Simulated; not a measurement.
**The first electron to leave Tb³⁺**

Aim: remove one electron from each of the outer sub-shells of Tb³⁺ ([Xe] 4f8) in turn, let the ion relax, and find the cheapest removal. The parent's configuration is the lowest that an earlier search found at this level.

Program: a radial shooting solver on a logarithmic mesh, Libxc functionals. Level of theory: non-relativistic Kohn-Sham, PBE, spin-polarised, spherical densities, point nucleus; open shells are filled with parallel spins first. These are calculated values, not measurements, unless marked.

5 further runs of the same task are left out: 1 that didn't finish, 4 set aside as unsound or not needed.

### Step 1. The atom as given

| Quantity | Value |
| --- | --- |
| element | terbium (Z = 65) |
| charge | +3 |
| electrons | 62 |
| configuration | [Xe] 4f8 |

Outer shells as boxes (Hund's rule):

Tb³⁺
```
[Xe] core
4f [↑↓][↑ ][↑ ][↑ ][↑ ][↑ ][↑ ]
```

In the logs a row gives level, spin channel, occupation and eigenvalue; Etot, Ekin, Encl (electron-nucleus), Eh (Hartree) and Exc are energies, all in hartree; err is the last residual, it the number of iterations.

### Step 2. The parent, Tb³⁺

The parent was computed earlier with the same settings: E = -11228.195150 hartree. Its outer levels (eV):

```csv
level,occupation,energy (eV)
4d up,5,-183.79
4d down,5,-178.38
5s up,1,-70.323
5s down,1,-68.130
5p up,3,-52.163
5p down,3,-50.447
4f up,7,-40.409
4f down,1,-35.498
```

### Step 3. Remove 4f: [Xe] 4f7

Input:

```text
Z 65
configuration [Xe] 4f7
relativity non-relativistic
functional pbe,pbe
spin polarised
nucleus point
```

The program printed:

```text
1s      1   1.0000       -1788.83638417
2s      1   1.0000        -287.33826542
2p      1   3.0000        -273.68339129
3s      1   1.0000         -65.05065008
3p      1   3.0000         -58.94379374
3d      1   5.0000         -47.55991305
4s      1   1.0000         -14.28931134
4p      1   3.0000         -11.88216384
4d      1   5.0000          -7.57938210
4f      1   7.0000          -2.26987462
5s      1   1.0000          -3.18990361
5p      1   3.0000          -2.48994628
1s      2   1.0000       -1788.83640089
2s      2   1.0000        -287.33427958
2p      2   3.0000        -273.68115683
3s      2   1.0000         -64.91340301
3p      2   3.0000         -58.81898216
3d      2   5.0000         -47.47028073
4s      2   1.0000         -14.04161691
4p      2   3.0000         -11.63561107
4d      2   5.0000          -7.33534460
4f      2   0.0000          -2.04356351
5s      2   1.0000          -3.09588120
5p      2   3.0000          -2.41537352
Etot -11226.527793304118
Ekin 11223.329617127918
Encl -26544.348854727432
Eh 4338.693077607382
Exc -244.20163331198597
err 9.253176041415393e-09
it 15
```

E − E(parent) = 45.371 eV.

### Step 4. Remove 5p: [Kr] 4d10 4f8 5s2 5p5

Input:

```text
Z 65
configuration [Kr] 4d10 4f8 5s2 5p5
relativity non-relativistic
functional pbe,pbe
spin polarised
nucleus point
```

The program printed:

```text
1s      1   1.0000       -1788.63396040
2s      1   1.0000        -287.09399556
2p      1   3.0000        -273.44742601
3s      1   1.0000         -64.74963781
3p      1   3.0000         -58.64598909
3d      1   5.0000         -47.26987337
4s      1   1.0000         -14.02284210
4p      1   3.0000         -11.62037081
4d      1   5.0000          -7.32814850
4f      1   7.0000          -2.05368760
5s      1   1.0000          -3.12501702
5p      1   3.0000          -2.43983048
1s      2   1.0000       -1788.63137073
2s      2   1.0000        -287.08951394
2p      2   3.0000        -273.44338385
3s      2   1.0000         -64.63682588
3p      2   3.0000         -58.54285145
3d      2   5.0000         -47.19526757
4s      2   1.0000         -13.81616219
4p      2   3.0000         -11.41416228
4d      2   5.0000          -7.12269550
4f      2   1.0000          -1.85821558
5s      2   1.0000          -3.00519585
5p      2   2.0000          -2.33646346
Etot -11226.101234771042
Ekin 11222.893018520923
Encl -26557.10846458815
Eh 4352.595751974797
Exc -244.4815406786133
err 1.287787322487881e-08
it 15
```

E − E(parent) = 56.978 eV.

### Step 5. Remove 5s: [Kr] 4d10 4f8 5s1 5p6

Input:

```text
Z 65
configuration [Kr] 4d10 4f8 5s1 5p6
relativity non-relativistic
functional pbe,pbe
spin polarised
nucleus point
```

The program printed:

```text
1s      1   1.0000       -1788.66955983
2s      1   1.0000        -287.12932243
2p      1   3.0000        -273.48198353
3s      1   1.0000         -64.78487639
3p      1   3.0000         -58.68105286
3d      1   5.0000         -47.30501204
4s      1   1.0000         -14.05944359
4p      1   3.0000         -11.65693950
4d      1   5.0000          -7.36460084
4f      1   7.0000          -2.08782027
5s      1   1.0000          -3.14752319
5p      1   3.0000          -2.45890397
1s      2   1.0000       -1788.66610803
2s      2   1.0000        -287.12388840
2p      2   3.0000        -273.47784001
3s      2   1.0000         -64.67085975
3p      2   3.0000         -58.57705620
3d      2   5.0000         -47.22976509
4s      2   1.0000         -13.85057602
4p      2   3.0000         -11.44840480
4d      2   5.0000          -7.15623035
4f      2   1.0000          -1.88830351
5s      2   0.0000          -3.02494924
5p      2   3.0000          -2.35542744
Etot -11225.432101821594
Ekin 11222.22700375328
Encl -26553.790425432715
Eh 4350.571080123347
Exc -244.43976026550604
err 7.191349107893256e-10
it 16
```

E − E(parent) = 75.186 eV.

### Step 6. Remove 4d: [Kr] 4d9 4f8 5s2 5p6

Input:

```text
Z 65
configuration [Kr] 4d9 4f8 5s2 5p6
relativity non-relativistic
functional pbe,pbe
spin polarised
nucleus point
```

The program printed:

```text
1s      1   1.0000       -1789.08943211
2s      1   1.0000        -287.56741471
2p      1   3.0000        -273.92301057
3s      1   1.0000         -65.14277088
3p      1   3.0000         -59.04228378
3d      1   5.0000         -47.68173539
4s      1   1.0000         -14.35691844
4p      1   3.0000         -11.94889333
4d      1   5.0000          -7.64366128
4f      1   7.0000          -2.31501486
5s      1   1.0000          -3.19813056
5p      1   3.0000          -2.49590103
1s      2   1.0000       -1789.08902108
2s      2   1.0000        -287.54088690
2p      2   3.0000        -273.90364691
3s      2   1.0000         -65.01350217
3p      2   3.0000         -58.92287228
3d      2   5.0000         -47.58638111
4s      2   1.0000         -14.09261577
4p      2   3.0000         -11.68639415
4d      2   4.0000          -7.38542827
4f      2   1.0000          -2.08333256
5s      2   1.0000          -3.11198005
5p      2   3.0000          -2.42817380
Etot -11221.230818136073
Ekin 11218.033289435294
Encl -26528.188317340297
Eh 4332.862247089046
Exc -243.9380373201165
err 1.2825065481365532e-08
it 15
```

E − E(parent) = 189.51 eV.

### Step 7. Ion rearranged (move 4f to 6s after a removal): [Xe] 4f6 6s1

Input:

```text
Z 65
configuration [Xe] 4f6 6s1
relativity non-relativistic
functional pbe,pbe
spin polarised
nucleus point
```

The program printed:

```text
1s      1   1.0000       -1789.35176452
2s      1   1.0000        -287.89229598
2p      1   3.0000        -274.22999127
3s      1   1.0000         -65.64314339
3p      1   3.0000         -59.53512907
3d      1   5.0000         -48.14839503
4s      1   1.0000         -14.81202079
4p      1   3.0000         -12.39950404
4d      1   5.0000          -8.08469357
4f      1   6.0000          -2.73865034
5s      1   1.0000          -3.46408005
5p      1   3.0000          -2.73813211
6s      1   1.0000          -1.25415358
1s      2   1.0000       -1789.35099153
2s      2   1.0000        -287.88803586
2p      2   3.0000        -274.22735599
3s      2   1.0000         -65.51668068
3p      2   3.0000         -59.42005419
3d      2   5.0000         -48.06557529
4s      2   1.0000         -14.58797170
4p      2   3.0000         -12.17661680
4d      2   5.0000          -7.86416936
4f      2   0.0000          -2.52971750
5s      2   1.0000          -3.37785437
5p      2   3.0000          -2.66590335
6s      2   0.0000          -1.19698604
Etot -11225.225680348622
Ekin 11222.05607911138
Encl -26511.685023900358
Eh 4307.726479537415
Exc -243.3232150970603
err 7.626450349790368e-09
it 14
```

E − E(parent) = 80.803 eV.

### Step 8. Ion rearranged (move 4f to 6p after a removal): [Xe] 4f6 6p1

Input:

```text
Z 65
configuration [Xe] 4f6 6p1
relativity non-relativistic
functional pbe,pbe
spin polarised
nucleus point
```

The program printed:

```text
1s      1   1.0000       -1789.38231270
2s      1   1.0000        -287.92308947
2p      1   3.0000        -274.26075732
3s      1   1.0000         -65.67419734
3p      1   3.0000         -59.56621162
3d      1   5.0000         -48.17951097
4s      1   1.0000         -14.84304493
4p      1   3.0000         -12.43050274
4d      1   5.0000          -8.11561934
4f      1   6.0000          -2.76931349
5s      1   1.0000          -3.49284415
5p      1   3.0000          -2.76548354
6p      1   1.0000          -1.06284056
1s      2   1.0000       -1789.38169844
2s      2   1.0000        -287.91904068
2p      2   3.0000        -274.25810075
3s      2   1.0000         -65.54786174
3p      2   3.0000         -59.45118181
3d      2   5.0000         -48.09671988
4s      2   1.0000         -14.61919275
4p      2   3.0000         -12.20781570
4d      2   5.0000          -7.89534156
4f      2   0.0000          -2.56071057
5s      2   1.0000          -3.40768918
5p      2   3.0000          -2.69508793
6p      2   0.0000          -1.00423934
Etot -11225.017574333087
Ekin 11221.850736803892
Encl -26509.437944620913
Eh 4305.859940243294
Exc -243.29030675935894
err 2.2703425345073954e-09
it 15
```

E − E(parent) = 86.466 eV.

### Step 9. Ion rearranged (move 4f to 5d after a removal): [Xe] 4f6 5d1

Input:

```text
Z 65
configuration [Xe] 4f6 5d1
relativity non-relativistic
functional pbe,pbe
spin polarised
nucleus point
```

The program printed:

```text
1s      1   1.0000       -1789.19315120
2s      1   1.0000        -287.72940042
2p      1   3.0000        -274.06675490
3s      1   1.0000         -65.48456376
3p      1   3.0000         -59.37640211
3d      1   5.0000         -47.98892837
4s      1   1.0000         -14.65670764
4p      1   3.0000         -12.24417429
4d      1   5.0000          -7.92941882
4f      1   6.0000          -2.58629323
5s      1   1.0000          -3.33662649
5p      1   3.0000          -2.61910380
5d      1   1.0000          -1.51851071
1s      2   1.0000       -1789.19324490
2s      2   1.0000        -287.72322080
2p      2   3.0000        -274.06283568
3s      2   1.0000         -65.35812718
3p      2   3.0000         -59.26126389
3d      2   5.0000         -47.90521791
4s      2   1.0000         -14.43204479
4p      2   3.0000         -12.02067047
4d      2   5.0000          -7.70802487
4f      2   0.0000          -2.37497254
5s      2   1.0000          -3.23392986
5p      2   3.0000          -2.52958846
5d      2   0.0000          -1.45547953
Etot -11225.575386058752
Ekin 11222.388064779701
Encl -26521.538326608104
Eh 4317.1442452744
Exc -243.5693695047498
err 8.74490559744235e-09
it 14
```

E − E(parent) = 71.287 eV.

### Step 10. What came out

```
                                          case    final configuration  Δ-SCF (eV)  −ε of the level emptied (eV)
                                     remove 4f               [Xe] 4f7      45.371                        35.498
                                     remove 5p  [Kr] 4d10 4f8 5s2 5p5      56.978                        50.447
ion rearranged (move 4f to 5d after a removal)           [Xe] 4f6 5d1      71.287                             -
                                     remove 5s  [Kr] 4d10 4f8 5s1 5p6      75.186                        68.130
ion rearranged (move 4f to 6s after a removal)           [Xe] 4f6 6s1      80.803                             -
ion rearranged (move 4f to 6p after a removal)           [Xe] 4f6 6p1      86.466                             -
                                     remove 4d   [Kr] 4d9 4f8 5s2 5p6      189.51                        178.38
```

**Reading.** The 4f electron leaves first, at 45.371 eV; the next cheapest, 5p, costs 56.978 eV. 4f is also the highest occupied level of the parent. NIST lists 39.33 eV (semi-empirical), between the same two configurations. Relativity is left out here, which matters for elements this heavy. Open shells are spherical and high-spin; term and fine-structure splittings are not resolved.

Run times: 8 timed runs behind this took 0.22 to 0.25 s of wall time each (median 0.23 s), on one thread (processor not recorded).
